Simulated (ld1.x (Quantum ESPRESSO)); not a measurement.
**How the rcutus of the d waves shapes a PAW potential for Fm**

One potential is built and tested. Then the rcutus of the d waves is changed, to learn what it costs or gains.

Method: ld1.x (Quantum ESPRESSO) 7.5, PBE, fully relativistic.

4 further runs of the same task are left out: 4 set aside as unsound or not needed.

## 1. Starting point

The settings as typed:

| Item | Value |
| --- | --- |
| element | fermium (Fm, Z = 100) |
| type | PAW |
| frozen core | [Xe] 4f14 5d10 5f11 |
| valence charge | 11 |
| reference configuration | 6s2 6p6 6d1 7s2 7p0 |
| partial waves | 6s (bound): rcut 2.30, rcutus 2.60 bohr; 7s (bound): rcut 2.30, rcutus 2.60 bohr; 6p (bound): rcut 3.20, rcutus 3.35 bohr; 7p (bound, empty): rcut 3.20, rcutus 3.35 bohr; 6d (bound): rcut 2.00, rcutus 2.55 bohr; 6d channel at 1.35 Ry: rcut 2.00, rcutus 2.55 bohr |
| local potential | all-electron potential smoothed inside 3.00 bohr (lloc = -1) |
| core correction | Bessel-smoothed model core, default radius (core density twice the valence density) |
| augmentation charge | BESSEL, radius 2.15 bohr |

The outer shells as boxes (Hund's rule for the drawing; the calculation is spin-unpolarised):

```
[Xe] core
4f [↑↓][↑↓][↑↓][↑↓][↑↓][↑↓][↑↓]
5d [↑↓][↑↓][↑↓][↑↓][↑↓]
5f [↑↓][↑↓][↑↓][↑↓][↑ ][↑ ][↑ ]
6s [↑↓]
6p [↑↓][↑↓][↑↓]
6d [↑ ][  ][  ][  ][  ]
7s [↑↓]
7p [  ][  ][  ]
```

An earlier all-electron run gives the scale for the radii.

All-electron outer shells of the reference configuration (PBE, scalar-relativistic, ld1.x):

| shell | level (eV) | outermost node (bohr) | outermost maximum (bohr) |
| --- | --- | --- | --- |
| 5d | -142.21 | 0.37 | 0.68 |
| 6s | -64.33 | 0.66 | 1.13 |
| 6p | -28.20 | 0.76 | 1.38 |
| 5f | -9.73 | 0.37 | 0.81 |
| 7s | -4.88 | 1.48 | 3.03 |
| 6d | -1.60 | 0.90 | 2.16 |
| 7p | -1.10 | 1.94 | 4.69 |

## 2. Generation of the first potential

The input, Fm.in:

```
 &input
   title='Fm', zed=100., rel=2, dft='PBE', iswitch=3,
   config='[Rn] 5f11 6d1 7s2 7p0', rel_dist='average',
   nld=5, rlderiv=3.65, eminld=-7.0, emaxld=5.0, deld=0.02
 /
 &inputp
   pseudotype=3, lpaw=.true., tm=.true., lloc=-1, rcloc=3.00,
   nlcc=.true., new_core_ps=.true.,
   which_augfun='BESSEL', rmatch_augfun=2.15,
   file_pseudopw='Fm.UPF', file_wfcaegen='ae.wfc', file_wfcncgen='nc.wfc', file_beta='beta', file_chi='chi', file_wfcusgen='us.wfc'
 /
6
6S  1  0   2.00   0.00  2.30  2.60  0.0
7S  2  0   2.00   0.00  2.30  2.60  0.0
6P  2  1   6.00   0.00  3.20  3.35  0.0
7P  3  1   0.00   0.00  3.20  3.35  0.0
6D  3  2   1.00   0.00  2.00  2.55  0.0
6D  3  2   0.00   1.35  2.00  2.55  0.0
 &test
   configts(1)='6s2 6p6 6d1 7s2 7p0'
 /
```

Command:

```
$ ld1.x < Fm.in > Fm.out
```

Output in Fm.out (without the banner and most projector matrices):

```text
     Program LD1 v.7.5
 classical turning point too close to mesh           7           0          -1
 classical turning point too close to mesh           7           1           1
 classical turning point too close to mesh           7           1          -2
     --------------------------- All-electron run ----------------------------

     Fm
     dirac relativistic calculation

     atomic number is100.00
     dft =PBE   lsd =0 sic =0 latt =0  beta=0.20 tr2=1.0E-14
     Exchange-correlation= PBE
                           (   1   4   3   4   0   0   0)
     mesh =1297 r(mesh) =  98.97129 a.u. xmin = -7.00 dx = 0.01250
     1 Ry =  13.60569312 eV, c = 137.03599908

     n l j   nl                  e(Ry)          e(Ha)          e(eV)
     Spin orbit split results
     1 0 0.5 1S 1( 2.00)    -10478.9000     -5239.4500   -142572.6980
     2 0 0.5 2S 1( 2.00)     -2022.0166     -1011.0083    -27510.9367
     2 1 0.5 2P 1( 2.00)     -1953.5150      -976.7575    -26578.9260
     2 1 1.5 2P 1( 4.00)     -1523.0826      -761.5413    -20722.5938
     3 0 0.5 3S 1( 2.00)      -523.7393      -261.8696     -7125.8360
     3 1 0.5 3P 1( 2.00)      -492.8613      -246.4306     -6705.7193
     3 1 1.5 3P 1( 4.00)      -391.5073      -195.7537     -5326.7288
     4 0 0.5 4S 1( 2.00)      -139.8864       -69.9432     -1903.2509
     4 1 0.5 4P 1( 2.00)      -125.6904       -62.8452     -1710.1048
     4 1 1.5 4P 1( 4.00)       -98.1748       -49.0874     -1335.7362
     3 2 1.5 3D 1( 4.00)      -344.8028      -172.4014     -4691.2807
     3 2 2.5 3D 1( 6.00)      -325.3721      -162.6860     -4426.9124
     5 0 0.5 5S 1( 2.00)       -32.3927       -16.1963      -440.7248
     5 1 0.5 5P 1( 2.00)       -26.5616       -13.2808      -361.3889
     5 1 1.5 5P 1( 4.00)       -19.4325        -9.7162      -264.3925
     4 2 1.5 4D 1( 4.00)       -76.2952       -38.1476     -1038.0491
     4 2 2.5 4D 1( 6.00)       -71.4213       -35.7106      -971.7360
     6 0 0.5 6S 1( 2.00)        -4.6957        -2.3479       -63.8887
     5 2 1.5 5D 1( 4.00)       -11.0263        -5.5132      -150.0207
     5 2 2.5 5D 1( 6.00)        -9.9716        -4.9858      -135.6711
     4 3 2.5 4F 1( 6.00)       -42.5920       -21.2960      -579.4937
     4 3 3.5 4F 1( 8.00)       -41.2383       -20.6191      -561.0753
     6 1 0.5 6P 1( 2.00)        -2.9474        -1.4737       -40.1017
     6 1 1.5 6P 1( 4.00)        -1.8197        -0.9098       -24.7582
     5 3 2.5 5F 1( 4.71)        -0.7832        -0.3916       -10.6558
     5 3 3.5 5F 1( 6.29)        -0.6316        -0.3158        -8.5939
     6 2 1.5 6D 1( 0.40)        -0.1476        -0.0738        -2.0081
     6 2 2.5 6D 1( 0.60)        -0.1027        -0.0513        -1.3971
     7 0 0.5 7S 1( 2.00)        -0.3592        -0.1796        -4.8866
     7 1 0.5 7P 1( 0.00)        -0.1247        -0.0623        -1.6963
     7 1 1.5 7P 1( 0.00)        -0.0702        -0.0351        -0.9554
     Averaged results
     1 0     1S 1( 2.00)    -10478.9000     -5239.4500   -142572.6980
     2 0     2S 1( 2.00)     -2022.0166     -1011.0083    -27510.9367
     2 1     2P 1( 6.00)     -1666.5600      -833.2800    -22674.7046
     3 0     3S 1( 2.00)      -523.7393      -261.8696     -7125.8360
     3 1     3P 1( 6.00)      -425.2920      -212.6460     -5786.3923
     4 0     4S 1( 2.00)      -139.8864       -69.9432     -1903.2509
     4 1     4P 1( 6.00)      -107.3467       -53.6733     -1460.5257
     3 2     3D 1(10.00)      -333.1443      -166.5722     -4532.6597
     5 0     5S 1( 2.00)       -32.3927       -16.1963      -440.7248
     5 1     5P 1( 6.00)       -21.8089       -10.9044      -296.7246
     4 2     4D 1(10.00)       -73.3709       -36.6854      -998.2613
     6 0     6S 1( 2.00)        -4.6957        -2.3479       -63.8887
     5 2     5D 1(10.00)       -10.3935        -5.1968      -141.4110
     4 3     4F 1(14.00)       -41.8184       -20.9092      -568.9689
     6 1     6P 1( 6.00)        -2.1956        -1.0978       -29.8727
     5 3     5F 1(11.00)        -0.6966        -0.3483        -9.4776
     6 2     6D 1( 1.00)        -0.1207        -0.0603        -1.6415
     7 0     7S 1( 2.00)        -0.3592        -0.1796        -4.8866
     7 1     7P 1( 0.00)        -0.0884        -0.0442        -1.2024

     final scf error:  3.9E-15 reached in  33 iterations

     Etot =  -69845.964366 Ry,  -34922.982183 Ha, -950302.757040 eV

     Ekin =   90598.317590 Ry,   45299.158795 Ha, 1232652.906585 eV
     Encl = -185008.931708 Ry,  -92504.465854 Ha,-2517174.749829 eV
     Eh   =   25687.249875 Ry,   12843.624937 Ha,  349492.838971 eV
     Exc  =   -1122.600123 Ry,    -561.300061 Ha,  -15273.752767 eV

     normalization and overlap integrals

     s(1S/1S) =  1.000000  <r> =   0.0120  <r2> =    0.0002  r(max) =   0.0069
     s(2S/2S) =  1.000000  <r> =   0.0494  <r2> =    0.0030  r(max) =   0.0421
     s(2P/2P) =  1.000000  <r> =   0.0395  <r2> =    0.0020  r(max) =   0.0300
     s(2P/2P) =  1.000000  <r> =   0.0509  <r2> =    0.0032  r(max) =   0.0396
     s(3S/3S) =  1.000000  <r> =   0.1292  <r2> =    0.0193  r(max) =   0.1203
     s(3P/3P) =  1.000000  <r> =   0.1208  <r2> =    0.0172  r(max) =   0.1116
     s(3P/3P) =  1.000000  <r> =   0.1412  <r2> =    0.0232  r(max) =   0.1313
     s(4S/4S) =  1.000000  <r> =   0.2788  <r2> =    0.0879  r(max) =   0.2678
     s(4P/4P) =  1.000000  <r> =   0.2759  <r2> =    0.0869  r(max) =   0.2611
     s(4P/4P) =  1.000000  <r> =   0.3148  <r2> =    0.1126  r(max) =   0.2996
     s(3D/3D) =  1.000000  <r> =   0.1211  <r2> =    0.0172  r(max) =   0.0997
     s(3D/3D) =  1.000000  <r> =   0.1270  <r2> =    0.0188  r(max) =   0.1049
     s(5S/5S) =  1.000000  <r> =   0.5666  <r2> =    0.3592  r(max) =   0.5460
     s(5P/5P) =  1.000000  <r> =   0.5840  <r2> =    0.3833  r(max) =   0.5528
     s(5P/5P) =  1.000000  <r> =   0.6653  <r2> =    0.4971  r(max) =   0.6265
     s(4D/4D) =  1.000000  <r> =   0.3084  <r2> =    0.1096  r(max) =   0.2850
     s(4D/4D) =  1.000000  <r> =   0.3195  <r2> =    0.1174  r(max) =   0.2959
     s(6S/6S) =  1.000000  <r> =   1.2426  <r2> =    1.7267  r(max) =   1.1415
     s(5D/5D) =  1.000000  <r> =   0.7268  <r2> =    0.5999  r(max) =   0.6669
     s(5D/5D) =  1.000000  <r> =   0.7544  <r2> =    0.6464  r(max) =   0.6923
     s(4F/4F) =  1.000000  <r> =   0.3022  <r2> =    0.1062  r(max) =   0.2484
     s(4F/4F) =  1.000000  <r> =   0.3075  <r2> =    0.1098  r(max) =   0.2515
     s(6P/6P) =  1.000000  <r> =   1.3821  <r2> =    2.1517  r(max) =   1.2304
     s(6P/6P) =  1.000000  <r> =   1.6577  <r2> =    3.1082  r(max) =   1.4475
     s(5F/5F) =  1.000000  <r> =   1.0619  <r2> =    1.3808  r(max) =   0.8145
     s(5F/5F) =  1.000000  <r> =   1.0995  <r2> =    1.4921  r(max) =   0.8248
     s(6D/6D) =  1.000000  <r> =   3.0302  <r2> =   11.4166  r(max) =   2.0799
     s(6D/6D) =  1.000000  <r> =   3.4067  <r2> =   14.6252  r(max) =   2.2419
     s(7S/7S) =  1.000000  <r> =   3.6216  <r2> =   14.9168  r(max) =   3.0643
     s(7P/7P) =  1.000000  <r> =   4.9761  <r2> =   28.7766  r(max) =   3.9842
     s(7P/7P) =  1.000000  <r> =   6.2403  <r2> =   45.3723  r(max) =   4.9275

     ------------------------ End of All-electron run ------------------------

     --------------------- Generating PAW atomic setup --------------------

      Generating local potential from pseudized AE potential:
      Matching radius rcloc =   3.0000

      Local pseudo, rcloc= 2.989 Estimated cut-off energy=     2.75 Ry

      Computing core charge for nlcc:

       r > 1.14 : true rho core
      Core charge pseudized with two Bessel functions
      Integrated core pseudo-charge :  31.61

     Fully relativistic calculation: |psi|^2

     Wfc 6S LC norm =  0.99958514 SC norm =  0.00041486 missing  0.00000000
     Speed at rcutus      0.261 a.u.,  v/c =  0.001904,  (v/c)^2 = -0.00000362

     Wfc 7S LC norm =  0.99995672 SC norm =  0.00004192 missing  0.00000136
     Speed at rcutus      0.523 a.u.,  v/c =  0.003820,  (v/c)^2 =  0.00001459

     Wfc 6P LC norm =  0.99966750 SC norm =  0.00033249 missing  0.00000000
     Speed at rcutus      0.101 a.u.,  v/c =  0.000735,  (v/c)^2 = -0.00000054

     Wfc 6P LC norm =  0.99977112 SC norm =  0.00022883 missing  0.00000005
     Speed at rcutus      0.169 a.u.,  v/c =  0.001236,  (v/c)^2 = -0.00000153

     Wfc 7P LC norm =  0.99997895 SC norm =  0.00002095 missing  0.00000011
     Speed at rcutus      0.345 a.u.,  v/c =  0.002516,  (v/c)^2 =  0.00000633

     Wfc 7P LC norm =  0.99998676 SC norm =  0.00001136 missing  0.00000188
     Speed at rcutus      0.257 a.u.,  v/c =  0.001874,  (v/c)^2 =  0.00000351

     Wfc 6D LC norm =  0.99993044 SC norm =  0.00006955 missing  0.00000002
     Speed at rcutus      0.597 a.u.,  v/c =  0.004354,  (v/c)^2 =  0.00001896

     Wfc 6D LC norm =  0.99994488 SC norm =  0.00005272 missing  0.00000240
     Speed at rcutus      0.586 a.u.,  v/c =  0.004277,  (v/c)^2 =  0.00001829
      Wfc-us  6S rcutus= 2.572  Estimated cut-off energy=     8.97 Ry
      Wfc-us  7S rcutus= 2.572  Estimated cut-off energy=    18.14 Ry
      Wfc-us  6P rcutus= 3.387  Estimated cut-off energy=     8.10 Ry
      Wfc-us  6P rcutus= 3.387  Estimated cut-off energy=     7.80 Ry
      Wfc-us  7P rcutus= 3.387  Estimated cut-off energy=     6.31 Ry
      Wfc-us  7P rcutus= 3.387  Estimated cut-off energy=    14.58 Ry
      Wfc-us  6D rcutus= 2.572  Estimated cut-off energy=    17.07 Ry
      Wfc-us  6D rcutus= 2.572  Estimated cut-off energy=    16.93 Ry
      Wfc-us  6D rcutus= 2.572  Estimated cut-off energy=    25.70 Ry
      Wfc-us  6D rcutus= 2.572  Estimated cut-off energy=    23.76 Ry

     Required augmentation: BESSEL   radius:    2.150000
     Suggested rho cutoff for augmentation:  21.29 Ry

     Estimated PAW energy =-1184.046961 Ryd

     The PAW screened D coefficients
    -2.96551     0.73166     0.00000     0.00000     0.00000     0.00000
     0.00000     0.00000     0.00000     0.00000
     0.73166     0.15908     0.00000     0.00000     0.00000     0.00000
     0.00000     0.00000     0.00000     0.00000
     0.00000     0.00000    -2.83708     0.00000    -0.18554     0.00000
     0.00000     0.00000     0.00000     0.00000
     0.00000     0.00000     0.00000    -1.50717     0.00000     0.13607
     0.00000     0.00000     0.00000     0.00000
     0.00000     0.00000    -0.18554     0.00000     0.13825     0.00000
     0.00000     0.00000     0.00000     0.00000
     0.00000     0.00000     0.00000     0.13607     0.00000    -0.20285
     0.00000     0.00000     0.00000     0.00000
     0.00000     0.00000     0.00000     0.00000     0.00000     0.00000
    -0.29611     0.00000    -0.28469     0.00000
     0.00000     0.00000     0.00000     0.00000     0.00000     0.00000
     0.00000    -0.19566     0.00000    -0.20666
     0.00000     0.00000     0.00000     0.00000     0.00000     0.00000
    -0.28469     0.00000    -0.32300     0.00000
     0.00000     0.00000     0.00000     0.00000     0.00000     0.00000
     0.00000    -0.20666     0.00000    -0.23039

     The PAW descreened D coefficients (US)
    -0.70489    -0.38725     0.00000     0.00000     0.00000     0.00000
     0.00000     0.00000     0.00000     0.00000
    -0.38725    -1.45467     0.00000     0.00000     0.00000     0.00000
     0.00000     0.00000     0.00000     0.00000
     0.00000     0.00000     1.82718     0.00000     0.59477     0.00000
     0.00000     0.00000     0.00000     0.00000
     0.00000     0.00000     0.00000     2.02563     0.00000    -0.88375
     0.00000     0.00000     0.00000     0.00000
     0.00000     0.00000     0.59477     0.00000     0.00138     0.00000
     0.00000     0.00000     0.00000     0.00000
     0.00000     0.00000     0.00000    -0.88375     0.00000    -1.90581
     0.00000     0.00000     0.00000     0.00000
     0.00000     0.00000     0.00000     0.00000     0.00000     0.00000
    -0.11836     0.00000    -0.13715     0.00000
     0.00000     0.00000     0.00000     0.00000     0.00000     0.00000
     0.00000    -0.11523     0.00000    -0.10880
     0.00000     0.00000     0.00000     0.00000     0.00000     0.00000
    -0.13715     0.00000    -0.21396     0.00000
     0.00000     0.00000     0.00000     0.00000     0.00000     0.00000
     0.00000    -0.10880     0.00000    -0.11983

     ------------------- End of pseudopotential generation -------------------

 classical turning point too close to mesh           7           0          -1
 classical turning point too close to mesh           7           1           1
 classical turning point too close to mesh           7           1          -2
     [... the all-electron block is printed once more ...]


     Computing logarithmic derivative in   3.62770

       Warning: n=3, l=1 expected 1 nodes, found 0
       Setting wfc to zero for this iteration
       (This warning will only be printed once per wavefunction)

       Zero norm: self consistency problem; state:  7 (l=  1, j=0.5)
     Computing logarithmic derivative in   3.62770
     Computing the partial wave expansion
     R is outside the sphere for l=    0 j= 0.50
     R is outside the sphere for l=    0 j= 0.50
     R is outside the sphere for l=    1 j= 0.50
     R is outside the sphere for l=    1 j= 0.50
     R is outside the sphere for l=    1 j= 1.50
     R is outside the sphere for l=    1 j= 1.50
     R is outside the sphere for l=    2 j= 1.50
     R is outside the sphere for l=    2 j= 1.50
     R is outside the sphere for l=    2 j= 2.50
     R is outside the sphere for l=    2 j= 2.50

     ---------------------- Testing the pseudopotential ----------------------

     Fm
     dirac relativistic calculation

     atomic number is100.00   valence charge is 11.00
     dft = SLA  PW   PBX  PBC   lsd =0 sic =0 latt =0  beta=0.20 tr2=1.0E-14
     mesh =1297 r(mesh) =  98.97129 xmin = -7.00 dx = 0.01250

     n l  j  nl             e AE (Ry)       e PS (Ry)    De AE-PS (Ry)
     1 0 0.5 6S   1( 2.00)       -4.69573       -4.69573       -0.00001
     2 1 0.5 6P   1( 2.00)       -2.94742       -2.94741       -0.00001
     2 1 1.5 6P   1( 4.00)       -1.81969       -1.81969       -0.00001
     3 2 1.5 6D   1( 0.40)       -0.14759       -0.14759       -0.00000
     3 2 2.5 6D   1( 0.60)       -0.10269       -0.10269       -0.00000
     2 0 0.5 7S   1( 2.00)       -0.35916       -0.35916        0.00000
     3 1 0.5 7P   1( 0.00)       -0.12468       -0.12468        0.00000
     3 1 1.5 7P   1( 0.00)       -0.07022       -0.07022        0.00000

     eps = 3.7E-16  iter =  6

     Etot =  -69845.964366 Ry,  -34922.982183 Ha, -950302.757040 eV
     Etotps = -1184.046945 Ry,    -592.023472 Ha,  -16109.779371 eV

     Ekin =     220.765716 Ry,     110.382858 Ha,    3003.670577 eV
     Encl =    -339.219351 Ry,    -169.609676 Ha,   -4615.314392 eV
     Ehrt =      57.006829 Ry,      28.503415 Ha,     775.617428 eV
     Ecxc =   -1122.600138 Ry,    -561.300069 Ha,  -15273.752984 eV
     (Ecc =     -85.797543 Ry,     -42.898771 Ha,   -1167.335039 eV)

     ---------------------- End of pseudopotential test ----------------------
```

Wall time 3.9 s (1 thread, shared host). (Generation and the later configuration tests together.)

## 3. Configuration tests

The input, Fm.test.in:

```
 &input
   title='Fm', zed=100., rel=2, dft='PBE', iswitch=2,
   config='[Rn] 5f11 6d1 7s2 7p0', rel_dist='average'
 /
 &test
   file_pseudo='Fm.UPF', nconf=8,
   configts(1)='6s2 6p6 6d1 7s2 7p0',
   configts(2)='6s2 6p6 6d1 7s1 7p0',
   configts(3)='6s2 6p6 6d1 7s0 7p0',
   configts(4)='6s2 6p6 6d0 7s0 7p0',
   configts(5)='6s2 6p5 6d1 7s2 7p0',
   configts(6)='6s2 6p6 6d1 7s1 7p1',
   configts(7)='6s1 6p6 6d1 7s2 7p0',
   configts(8)='6s2 6p6 6d1 7s1.5 7p0'
 /
```

Command:

```
$ ld1.x < Fm.test.in > Fm.test.out
```

Fm.test.out, the pseudopotential blocks, each with the warnings that came before it:

```text
     Warning: n=3, l=1 expected 1 nodes, found 0
     ---------------------- Testing the pseudopotential ----------------------

     Fm
     dirac relativistic calculation

     atomic number is100.00   valence charge is 11.00
     dft =SLA  PW   PBX  PBC   lsd =0 sic =0 latt =0  beta=0.20 tr2=1.0E-14
     mesh =1297 r(mesh) =  98.97129 xmin = -7.00 dx = 0.01250

     n l  j  nl             e AE (Ry)       e PS (Ry)    De AE-PS (Ry)
     1 0 0.5 6S   1( 2.00)       -4.69573       -4.69573       -0.00001
     2 1 0.5 6P   1( 2.00)       -2.94742       -2.94741       -0.00001
     2 1 1.5 6P   1( 4.00)       -1.81969       -1.81969       -0.00001
     3 2 1.5 6D   1( 0.40)       -0.14759       -0.14759       -0.00000
     3 2 2.5 6D   1( 0.60)       -0.10269       -0.10269       -0.00000
     2 0 0.5 7S   1( 2.00)       -0.35916       -0.35916        0.00000
     3 1 0.5 7P   1( 0.00)       -0.12468       -0.12468        0.00000
     3 1 1.5 7P   1( 0.00)       -0.07022       -0.07022        0.00000

     eps = 3.5E-16  iter =  6

     Etot =  -69845.964366 Ry,  -34922.982183 Ha, -950302.757038 eV
     Etotps = -1184.046945 Ry,    -592.023472 Ha,  -16109.779371 eV

     Ekin =     220.765716 Ry,     110.382858 Ha,    3003.670578 eV
     Encl =    -339.219351 Ry,    -169.609676 Ha,   -4615.314392 eV
     Ehrt =      57.006830 Ry,      28.503415 Ha,     775.617428 eV
     Ecxc =   -1122.600138 Ry,    -561.300069 Ha,  -15273.752984 eV
     (Ecc =     -85.797543 Ry,     -42.898771 Ha,   -1167.335039 eV)

     ---------------------- End of pseudopotential test ----------------------
```

7 tests gave no usable energy difference (6s2 6p6 6d1 7s1 7p0; 6s2 6p6 6d1 7s0 7p0; 6s2 6p6 6d0 7s0 7p0; 6s2 6p5 6d1 7s2 7p0; others); the test run stopped with "negative rho".

## 4. Scattering by logarithmic derivatives

Taken from the files of the generation run. The phase is arctan(r·u′/u) with u = r·R, unwrapped, with energies in Ry. A pole is an energy at which the radial function vanishes at the test radius. The pseudo phase is shifted by a multiple of π to meet the all-electron one at the reference energy. Levels narrower than the energy grid can be missing from the poles. The last column is the largest difference on the grid between −1 and +1 Ry.

| channel | radius (bohr) | reference (Ry) | poles AE | poles PS | window around the reference with phases within 0.05 rad (Ry) | largest difference near zero (rad) |
| --- | --- | --- | --- | --- | --- | --- |
| p3/2 | 3.63 | -0.07 | -1.78, 1.98 | -1.78, 1.04 | -1.8 to 0.2 | 0.235 |
| d3/2 | 3.63 | -0.15 | 0.20, 3.65 | 0.20, 3.65 | the whole range | 0.000 |
| d5/2 | 3.63 | -0.10 | 0.32, 3.83 | 0.32, 3.84 | the whole range | 0.000 |

Phases (rad) along the scan:

```csv
E (Ry),p3/2 AE,p3/2 PS,d5/2 AE,d5/2 PS
-7.00,1.463,1.460,1.466,1.466
-6.48,1.459,1.455,1.462,1.462
-5.96,1.453,1.449,1.457,1.457
-5.44,1.447,1.443,1.452,1.452
-4.92,1.440,1.435,1.445,1.445
-4.40,1.432,1.425,1.438,1.438
-3.88,1.421,1.414,1.429,1.429
-3.36,1.407,1.399,1.418,1.418
-2.84,1.388,1.378,1.404,1.404
-2.32,1.352,1.340,1.385,1.385
-1.80,-1.504,-1.506,1.357,1.357
-1.28,-1.802,-1.813,1.309,1.309
-0.76,-1.893,-1.904,1.198,1.198
-0.24,-2.097,-2.100,0.339,0.339
0.28,-3.068,-3.184,-1.547,-1.547
0.80,-4.332,-4.548,-1.767,-1.767
1.32,-4.590,-4.848,-2.044,-2.044
1.84,-4.692,-5.175,-3.433,-3.433
2.36,-4.759,-6.281,-4.400,-4.399
2.88,-4.823,-7.304,-4.587,-4.586
3.40,-4.915,-7.558,-4.668,-4.667
3.92,-5.144,-7.661,-4.721,-4.720
4.44,-6.513,-7.717,-4.766,-4.765
4.96,-7.517,-7.753,-4.819,-4.815
```

(Continued in part 2 of 2.)
